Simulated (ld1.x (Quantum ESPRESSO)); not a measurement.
# An RRKJ potential for Cl, from input to tests

Do these settings give a usable potential? It is generated, then checked for transferability, scattering, ghosts and hardness.

Method: ld1.x (Quantum ESPRESSO) 7.5, LDA (PW92), scalar-relativistic.

### Step 1. The design

The settings as typed:

```json
{
  "element": "chlorine (Cl, Z = 17)",
  "type": "norm-conserving RRKJ (Kleinman–Bylander form)",
  "frozen core": "[Ne]",
  "valence charge": "7",
  "reference configuration": "3s2 3p5",
  "partial waves": "3p (bound): rc 1.00 bohr; 3d channel at 0.3 Ry: rc 0.90 bohr; 3s (bound): rc 1.20 bohr",
  "local potential": "the s channel",
  "core correction": "a·sin(br)/r model core, default radius (core density twice the valence density)"
}
```

An earlier all-electron run gives the scale for the radii.

All-electron outer shells of the reference configuration (LDA (PW92), scalar-relativistic, ld1.x):

```tsv
shell	level (eV)	outermost node (bohr)	outermost maximum (bohr)
2s	-251.72	0.12	0.36
2p	-191.62	–	0.30
3s	-20.69	0.56	1.27
3p	-8.70	0.53	1.43
```

### Step 2. The generation run

Contents of Cl.in:

```
 &input
   title='Cl', zed=17., rel=1, dft='PW', iswitch=3,
   config='[Ne] 3s2 3p5 3d-2',
   nld=3, rlderiv=1.30, eminld=-4.0, emaxld=5.0, deld=0.02
 /
 &inputp
   pseudotype=2, tm=.false., rho0=0.01, lloc=0,
   nlcc=.true.,
   file_pseudopw='Cl.UPF', file_wfcaegen='ae.wfc', file_wfcncgen='nc.wfc', file_beta='beta', file_chi='chi'
 /
3
3P  2  1   5.00   0.00  1.00  1.00  0.0
3D  3  2  -2.00   0.30  0.90  0.90  0.0
3S  1  0   2.00   0.00  1.20  1.20  0.0
 &test
   configts(1)='3s2 3p5'
 /
```

On the command line:

```sh
$ ld1.x < Cl.in > Cl.out
```

The output, Cl.out (without the banner and most projector matrices):

```text
     Program LD1 v.7.5
     --------------------------- All-electron run ----------------------------

     Cl
     scalar relativistic calculation

     atomic number is 17.00
     dft =PW   lsd =0 sic =0 latt =0  beta=0.20 tr2=1.0E-14
     Exchange-correlation= PW
                           (   1   4   0   0   0   0   0)
     mesh =1157 r(mesh) = 101.16842 a.u. xmin = -7.00 dx = 0.01250
     1 Ry =  13.60569312 eV, c = 137.03599908

     n l     nl                  e(Ry)          e(Ha)          e(eV)
     1 0     1S 1( 2.00)      -201.5280      -100.7640     -2741.9275
     2 0     2S 1( 2.00)       -18.5011        -9.2506      -251.7203
     2 1     2P 1( 6.00)       -14.0841        -7.0421      -191.6240
     3 0     3S 1( 2.00)        -1.5209        -0.7604       -20.6924
     3 1     3P 1( 5.00)        -0.6396        -0.3198        -8.7016

     final scf error:  8.0E-15 reached in  30 iterations

     Etot =    -920.234044 Ry,    -460.117022 Ha,  -12520.422001 eV

     Ekin =     923.658374 Ry,     461.829187 Ha,   12567.012387 eV
     Encl =   -2197.103965 Ry,   -1098.551983 Ha,  -29893.122308 eV
     Eh   =     406.638600 Ry,     203.319300 Ha,    5532.600003 eV
     Exc  =     -53.427053 Ry,     -26.713526 Ha,    -726.912083 eV

     normalization and overlap integrals

     s(1S/1S) =  1.000000  <r> =   0.0912  <r2> =    0.0112  r(max) =   0.0596
     s(2S/2S) =  1.000000  <r> =   0.4460  <r2> =    0.2364  r(max) =   0.3649
     s(2P/2P) =  1.000000  <r> =   0.4077  <r2> =    0.2073  r(max) =   0.3025
     s(3S/3S) =  1.000000  <r> =   1.5360  <r2> =    2.7525  r(max) =   1.2735
     s(3P/3P) =  1.000000  <r> =   1.8447  <r2> =    4.1117  r(max) =   1.4252

     ------------------------ End of All-electron run ------------------------

     --------------------- Generating NC pseudopotential ---------------------

      Generating local pot.: lloc=0, matching radius rcloc =   1.2000

      Computing core charge for nlcc:

       r > 0.79 : true rho core
       r < 0.79 : rho core = a sin(br)/r    a=   7.61  b=   3.40

      Integrated core pseudo-charge :   2.29

      Wfc   3P  rcut= 0.992  Estimated cut-off energy=      171.39 Ry
      This function has    0 nodes for 0 < r <    0.992

      Wfc   3D  rcut= 0.897  Estimated cut-off energy=      279.45 Ry
      This function has    0 nodes for 0 < r <    0.897

     ------------------- End of pseudopotential generation -------------------

     [... the all-electron block is printed once more ...]


     Computing logarithmic derivative in   1.29765
     Computing logarithmic derivative in   1.29765
     Computing the partial wave expansion
       no projector for channel:   0
     R is outside the sphere for l=    1 j= 0.00
     R is outside the sphere for l=    2 j= 0.00

     ---------------------- Testing the pseudopotential ----------------------

     Cl
     scalar relativistic calculation

     atomic number is 17.00   valence charge is  7.00
     dft =PW   lsd =0 sic =0 latt =0  beta=0.20 tr2=1.0E-14
     mesh =1157 r(mesh) = 101.16842 xmin = -7.00 dx = 0.01250

     n l     nl             e AE (Ry)        e PS (Ry)    De AE-PS (Ry)
     1 0     3S   1( 2.00)       -1.52086       -1.52088        0.00002
     2 1     3P   1( 5.00)       -0.63955       -0.63955       -0.00000

     eps = 9.4E-16  iter = 15

     Etot =    -920.234044 Ry,    -460.117022 Ha,  -12520.422001 eV
     Etotps =   -33.464515 Ry,     -16.732257 Ha,    -455.307915 eV

     Ekin =      11.447463 Ry,       5.723731 Ha,     155.750664 eV
     Encl =     -58.248314 Ry,     -29.124157 Ha,    -792.508682 eV
     Ehrt =      25.286987 Ry,      12.643493 Ha,     344.046979 eV
     Ecxc =      -9.549466 Ry,      -4.774733 Ha,    -129.927110 eV
     (Ecc =      -3.421399 Ry,      -1.710700 Ha,     -46.550508 eV)
     Epseu=      -2.401184 Ry,      -1.200592 Ha,     -32.669766 eV

     ---------------------- End of pseudopotential test ----------------------
```

Run time: 1.3 s. Hardware: 1 thread of Neoverse-V1, shared host. (Generation and the later configuration tests together.)

Partial waves on a coarse radial grid (AE all-electron, PS pseudo):

| r (bohr) | 3s AE | 3s PS |
| --- | --- | --- |
| 0.060 | 0.2247 | 0.0244 |
| 0.120 | 0.0041 | 0.0495 |
| 0.180 | -0.2408 | 0.0760 |
| 0.240 | -0.3932 | 0.1048 |
| 0.300 | -0.4412 | 0.1365 |
| 0.360 | -0.4051 | 0.1720 |
| 0.420 | -0.3114 | 0.2121 |
| 0.480 | -0.1834 | 0.2574 |
| 0.540 | -0.0393 | 0.3084 |
| 0.600 | 0.1078 | 0.3651 |
| 0.660 | 0.2491 | 0.4271 |
| 0.720 | 0.3791 | 0.4931 |
| 0.780 | 0.4945 | 0.5612 |
| 0.840 | 0.5939 | 0.6288 |
| 0.900 | 0.6770 | 0.6927 |
| 0.960 | 0.7442 | 0.7500 |
| 1.020 | 0.7967 | 0.7982 |
| 1.080 | 0.8355 | 0.8357 |
| 1.140 | 0.8621 | 0.8621 |
| 1.200 | 0.8779 | 0.8779 |
| 1.260 | 0.8845 | 0.8845 |
| 1.320 | 0.8830 | 0.8830 |
| 1.380 | 0.8748 | 0.8748 |
| 1.440 | 0.8611 | 0.8611 |
| 1.500 | 0.8429 | 0.8429 |
| 1.560 | 0.8210 | 0.8210 |

### Step 3. Configuration tests

Contents of Cl.test.in:

```
 &input
   title='Cl', zed=17., rel=1, dft='PW', iswitch=2,
   config='[Ne] 3s2 3p5 3d-2'
 /
 &test
   file_pseudo='Cl.UPF', nconf=10,
   configts(1)='3s2 3p5',
   configts(2)='3s2 3p4',
   configts(3)='3s2 3p3',
   configts(4)='3s2 3p2',
   configts(5)='3s1 3p6',
   configts(6)='3s2 3p4.5',
   configts(7)='3s1 3p5',
   configts(8)='3s2 3p5.3',
   configts(9)='3s2 3p5', lsdts(9)=1,
   configts(10)='3s2 3p4', lsdts(10)=1
 /
```

On the command line:

```sh
$ ld1.x < Cl.test.in > Cl.test.out
```

Cl.test.out, the pseudopotential blocks:

```text
     ---------------------- Testing the pseudopotential ----------------------

     Cl
     scalar relativistic calculation

     atomic number is 17.00   valence charge is  7.00
     dft =PW   lsd =0 sic =0 latt =0  beta=0.20 tr2=1.0E-14
     mesh =1157 r(mesh) = 101.16842 xmin = -7.00 dx = 0.01250

     n l     nl             e AE (Ry)        e PS (Ry)    De AE-PS (Ry)
     1 0     3S   1( 2.00)       -1.52086       -1.52088        0.00002
     2 1     3P   1( 5.00)       -0.63955       -0.63955       -0.00000

     eps = 2.7E-15  iter = 17

     Etot =    -920.234044 Ry,    -460.117022 Ha,  -12520.422001 eV
     Etotps =   -33.464513 Ry,     -16.732257 Ha,    -455.307899 eV

     Ekin =      11.447464 Ry,       5.723732 Ha,     155.750677 eV
     Encl =     -58.248313 Ry,     -29.124157 Ha,    -792.508677 eV
     Ehrt =      25.286986 Ry,      12.643493 Ha,     344.046976 eV
     Ecxc =      -9.549466 Ry,      -4.774733 Ha,    -129.927109 eV
     (Ecc =      -3.421399 Ry,      -1.710700 Ha,     -46.550508 eV)
     Epseu=      -2.401183 Ry,      -1.200592 Ha,     -32.669766 eV

     ---------------------- End of pseudopotential test ----------------------

     ---------------------- Testing the pseudopotential ----------------------

     Cl
     [...]
     n l     nl             e AE (Ry)        e PS (Ry)    De AE-PS (Ry)
     1 0     3S   1( 2.00)       -2.35651       -2.35542       -0.00110
     2 1     3P   1( 4.00)       -1.43393       -1.43310       -0.00083

     eps = 1.6E-16  iter =  6

     Etot =    -919.207340 Ry,    -459.603670 Ha,  -12506.452990 eV
     Etotps =   -32.438064 Ry,     -16.219032 Ha,    -441.342346 eV
     dEtot_ae =       1.026703 Ry
     dEtot_ps =       1.026449 Ry,   Delta E=       0.000254 Ry

     [...]
     ---------------------- End of pseudopotential test ----------------------

     ---------------------- Testing the pseudopotential ----------------------

     Cl
     [...]
     n l     nl             e AE (Ry)        e PS (Ry)    De AE-PS (Ry)
     1 0     3S   1( 2.00)       -3.29796       -3.29458       -0.00338
     2 1     3P   1( 3.00)       -2.33464       -2.33200       -0.00264

     eps = 9.0E-15  iter = 10

     Etot =    -917.331154 Ry,    -458.665577 Ha,  -12480.926179 eV
     Etotps =   -30.563387 Ry,     -15.281694 Ha,    -415.836070 eV
     dEtot_ae =       2.902889 Ry
     dEtot_ps =       2.901126 Ry,   Delta E=       0.001763 Ry

     [...]
     ---------------------- End of pseudopotential test ----------------------

     ---------------------- Testing the pseudopotential ----------------------

     Cl
     [...]
     n l     nl             e AE (Ry)        e PS (Ry)    De AE-PS (Ry)
     1 0     3S   1( 2.00)       -4.32509       -4.31825       -0.00684  !
     2 1     3P   1( 2.00)       -3.32332       -3.31799       -0.00533  !

     eps = 8.4E-15  iter =  8

     Etot =    -914.509134 Ry,    -457.254567 Ha,  -12442.530639 eV
     Etotps =   -27.745100 Ry,     -13.872550 Ha,    -377.491316 eV
     dEtot_ae =       5.724910 Ry
     dEtot_ps =       5.719413 Ry,   Delta E=       0.005496 Ry

     [...]
     ---------------------- End of pseudopotential test ----------------------

     ---------------------- Testing the pseudopotential ----------------------

     Cl
     [...]
     n l     nl             e AE (Ry)        e PS (Ry)    De AE-PS (Ry)
     1 0     3S   1( 1.00)       -1.56877       -1.56817       -0.00059
     2 1     3P   1( 6.00)       -0.67876       -0.67855       -0.00021

     eps = 9.2E-15  iter = 12

     Etot =    -919.348341 Ry,    -459.674170 Ha,  -12508.371395 eV
     Etotps =   -32.578978 Ry,     -16.289489 Ha,    -443.259576 eV
     dEtot_ae =       0.885703 Ry
     dEtot_ps =       0.885535 Ry,   Delta E=       0.000168 Ry

     [...]
     ---------------------- End of pseudopotential test ----------------------

     ---------------------- Testing the pseudopotential ----------------------

     Cl
     [...]
     n l     nl             e AE (Ry)        e PS (Ry)    De AE-PS (Ry)
     1 0     3S   1( 2.00)       -1.92368       -1.92327       -0.00041
     2 1     3P   1( 4.50)       -1.02184       -1.02153       -0.00031

     eps = 6.7E-16  iter = 16

     Etot =    -919.820071 Ry,    -459.910036 Ha,  -12514.789615 eV
     Etotps =   -33.050570 Ry,     -16.525285 Ha,    -449.675914 eV
     dEtot_ae =       0.413973 Ry
     dEtot_ps =       0.413943 Ry,   Delta E=       0.000030 Ry

     [...]
     ---------------------- End of pseudopotential test ----------------------

     ---------------------- Testing the pseudopotential ----------------------

     Cl
     [...]
     n l     nl             e AE (Ry)        e PS (Ry)    De AE-PS (Ry)
     1 0     3S   1( 1.00)       -2.40329       -2.40136       -0.00193
     2 1     3P   1( 5.00)       -1.47430       -1.47307       -0.00123

     eps = 1.0E-14  iter = 10

     Etot =    -918.281531 Ry,    -459.140765 Ha,  -12493.856706 eV
     Etotps =   -31.512724 Ry,     -15.756362 Ha,    -428.752448 eV
     dEtot_ae =       1.952513 Ry
     dEtot_ps =       1.951790 Ry,   Delta E=       0.000724 Ry

     [...]
     ---------------------- End of pseudopotential test ----------------------

     ---------------------- Testing the pseudopotential ----------------------

     Cl
     [...]
     n l     nl             e AE (Ry)        e PS (Ry)    De AE-PS (Ry)
     1 0     3S   1( 2.00)       -1.29600       -1.29616        0.00016
     2 1     3P   1( 5.30)       -0.42664       -0.42674        0.00009

     eps = 6.6E-15  iter =  9

     Etot =    -920.393623 Ry,    -460.196812 Ha,  -12522.593189 eV
     Etotps =   -33.624123 Ry,     -16.812061 Ha,    -457.479496 eV
     dEtot_ae =      -0.159579 Ry
     dEtot_ps =      -0.159609 Ry,   Delta E=       0.000030 Ry

     [...]
     ---------------------- End of pseudopotential test ----------------------

     ---------------------- Testing the pseudopotential ----------------------

     Cl
     [...]
     n l     nl             e AE (Ry)        e PS (Ry)    De AE-PS (Ry)
     1 0     3S   1( 1.00)       -1.55074       -1.55118        0.00044
     2 1     3P   1( 3.00)       -0.66618       -0.66632        0.00014
     1 0     3S   2( 1.00)       -1.48554       -1.48511       -0.00042
     2 1     3P   2( 2.00)       -0.60828       -0.60814       -0.00015

     eps = 9.4E-15  iter = 16

     Etot =    -920.248501 Ry,    -460.124250 Ha,  -12520.618696 eV
     Etotps =   -33.479043 Ry,     -16.739521 Ha,    -455.505584 eV
     dEtot_ae =      -0.014457 Ry
     dEtot_ps =      -0.014530 Ry,   Delta E=       0.000073 Ry

     [...]
     ---------------------- End of pseudopotential test ----------------------

     ---------------------- Testing the pseudopotential ----------------------

     Cl
     [...]
     n l     nl             e AE (Ry)        e PS (Ry)    De AE-PS (Ry)
     1 0     3S   1( 1.00)       -2.41888       -2.41874       -0.00014
     2 1     3P   1( 3.00)       -1.49148       -1.49095       -0.00052
     1 0     3S   2( 1.00)       -2.26914       -2.26714       -0.00200
     2 1     3P   2( 1.00)       -1.35391       -1.35283       -0.00108

     eps = 7.3E-16  iter = 11

     Etot =    -919.275642 Ry,    -459.637821 Ha,  -12507.382278 eV
     Etotps =   -32.506654 Ry,     -16.253327 Ha,    -442.275552 eV
     dEtot_ae =       0.958402 Ry
     dEtot_ps =       0.957860 Ry,   Delta E=       0.000542 Ry

     [...]
     ---------------------- End of pseudopotential test ----------------------
```

Energies count from the reference configuration 3s2 3p5; the error is all-electron less pseudo. Spin-polarised rows fill open shells by Hund's rule and count from the unpolarised reference.

| valence configuration | charge | ΔE all-electron (eV) | error AE − PS (meV) |
| --- | --- | --- | --- |
| 3s2 3p4 | +1 | 13.969 | +3.5 |
| 3s2 3p3 | +2 | 39.496 | +24 |
| 3s2 3p2 | +3 | 77.891 | +75 |
| 3s1 3p6 | 0 | 12.051 | +2.3 |
| 3s2 3p4.5 | +0.5 | 5.632 | +0.4 |
| 3s1 3p5 | +1 | 26.565 | +9.9 |
| 3s2 3p5.3 | -0.3 | -2.171 | +0.4 |
| 3s2 3p5 (spin-polarised) | 0 | -0.197 | +1.0 |
| 3s2 3p4 (spin-polarised) | +1 | 13.040 | +7.4 |

### Step 4. Scattering by logarithmic derivatives

Taken from the files of the generation run. The phase is arctan(r·u′/u) with u = r·R, unwrapped, with energies in Ry. A pole is an energy at which the radial function vanishes at the test radius. The pseudo phase is shifted by a multiple of π to meet the all-electron one at the reference energy. Levels narrower than the energy grid can be missing from the poles. The last column is the largest difference on the grid between −1 and +1 Ry.

```tsv
channel	radius (bohr)	reference (Ry)	poles AE	poles PS	window around the reference with phases within 0.05 rad (Ry)	largest difference near zero (rad)
s	1.30	-1.52	none	none	the whole range	0.011
p	1.30	-0.64	none	none	the whole range	0.013
d	1.30	0.30	none	none	the whole range	0.001
```

Phases (rad) along the scan:

| E (Ry) | p AE | p PS | d AE | d PS |
| --- | --- | --- | --- | --- |
| -4.00 | 1.073 | 1.066 | 1.195 | 1.196 |
| -3.52 | 1.028 | 1.021 | 1.173 | 1.175 |
| -3.04 | 0.972 | 0.965 | 1.148 | 1.149 |
| -2.56 | 0.900 | 0.894 | 1.117 | 1.119 |
| -2.08 | 0.806 | 0.802 | 1.081 | 1.082 |
| -1.60 | 0.682 | 0.679 | 1.035 | 1.036 |
| -1.12 | 0.514 | 0.513 | 0.977 | 0.978 |
| -0.64 | 0.290 | 0.290 | 0.902 | 0.902 |
| -0.16 | 0.010 | 0.009 | 0.800 | 0.800 |
| 0.32 | -0.296 | -0.302 | 0.658 | 0.658 |
| 0.80 | -0.577 | -0.590 | 0.458 | 0.458 |
| 1.28 | -0.803 | -0.821 | 0.179 | 0.181 |
| 1.76 | -0.972 | -0.994 | -0.168 | -0.161 |
| 2.24 | -1.098 | -1.123 | -0.516 | -0.505 |
| 2.72 | -1.192 | -1.220 | -0.800 | -0.785 |
| 3.20 | -1.266 | -1.295 | -1.005 | -0.989 |
| 3.68 | -1.323 | -1.355 | -1.150 | -1.133 |
| 4.16 | -1.370 | -1.404 | -1.255 | -1.237 |
| 4.64 | -1.409 | -1.445 | -1.333 | -1.315 |

### Step 5. Plane-wave convergence, by spherical Bessel functions

A separate test, outside the generator: the pseudo-atom's Hamiltonian at the reference potential is diagonalised in spherical Bessel functions j_l(qr) that vanish at 20 bohr, with q² up to the cutoff.

All-electron valence levels (Ry): 3p -0.6395, 3s -1.5209. The lowest levels of each channel (Ry) by cutoff; the last column sums, over occupied levels, occupation times the distance from the level at 400 Ry. A positive value at high cutoff is not a bound level.

| cutoff (Ry) | p #1 | d #1 | s #1 | f #1 | Σ f·Δε (mRy) |
| --- | --- | --- | --- | --- | --- |
| 8 | -0.5274 | 0.0757 | -1.2989 | 0.1195 | 1005.0 |
| 15 | -0.5610 | 0.0756 | -1.4358 | 0.1195 | 563.2 |
| 21 | -0.5613 | 0.0756 | -1.4994 | 0.1195 | 434.2 |
| 35 | -0.5625 | 0.0755 | -1.5133 | 0.1195 | 400.7 |
| 50 | -0.5689 | 0.0755 | -1.5169 | 0.1195 | 361.7 |
| 60 | -0.5799 | 0.0755 | -1.5192 | 0.1195 | 301.9 |
| 90 | -0.6223 | 0.0754 | -1.5206 | 0.1195 | 86.9 |
| 120 | -0.6384 | 0.0754 | -1.5208 | 0.1195 | 6.0 |
| 160 | -0.6394 | 0.0754 | -1.5209 | 0.1195 | 1.1 |
| 180 | -0.6394 | 0.0754 | -1.5209 | 0.1195 | 0.8 |
| 230 | -0.6396 | 0.0754 | -1.5209 | 0.1195 | 0.1 |
| 400 | -0.6396 | 0.0754 | -1.5209 | 0.1195 | 0.0 |

The sum stays within 10 mRy from 120 Ry and within 1 mRy from 180 Ry. The sum leaves out empty levels, which can need more. Ghost test: no level below the all-electron spectrum of its channel (p, d, s, f tested).

### Step 6. What came out

```
                                                quantity                 value
               cutoffs for 10 and 1 mRy, occupied levels     120 Ry and 180 Ry
                                            bound ghosts            none found
         largest test error (AE − PS), unpolarised tests  +75 meV, for 3s2 3p2
largest phase difference near zero energy, channels read             0.013 rad
```

The worst unpolarised test, 3s2 3p2, is off by 75 meV on 77.9 eV; by total energies transferability rates as fair. That test lies far up in energy; among those under 40 eV, nearer to bonding, the largest error is 24 meV. It counts as hard, with 120 Ry needed at the looser tolerance. The slowest occupied level is 3p: taken alone it needs 140 Ry to come within 1 mRy, against 70 Ry for 3s. It is free of bound ghosts as far as tested. Near zero energy the phases of the channels with partial waves agree within 0.013 rad. These are tests on the free atom; a crystal test is still owed.
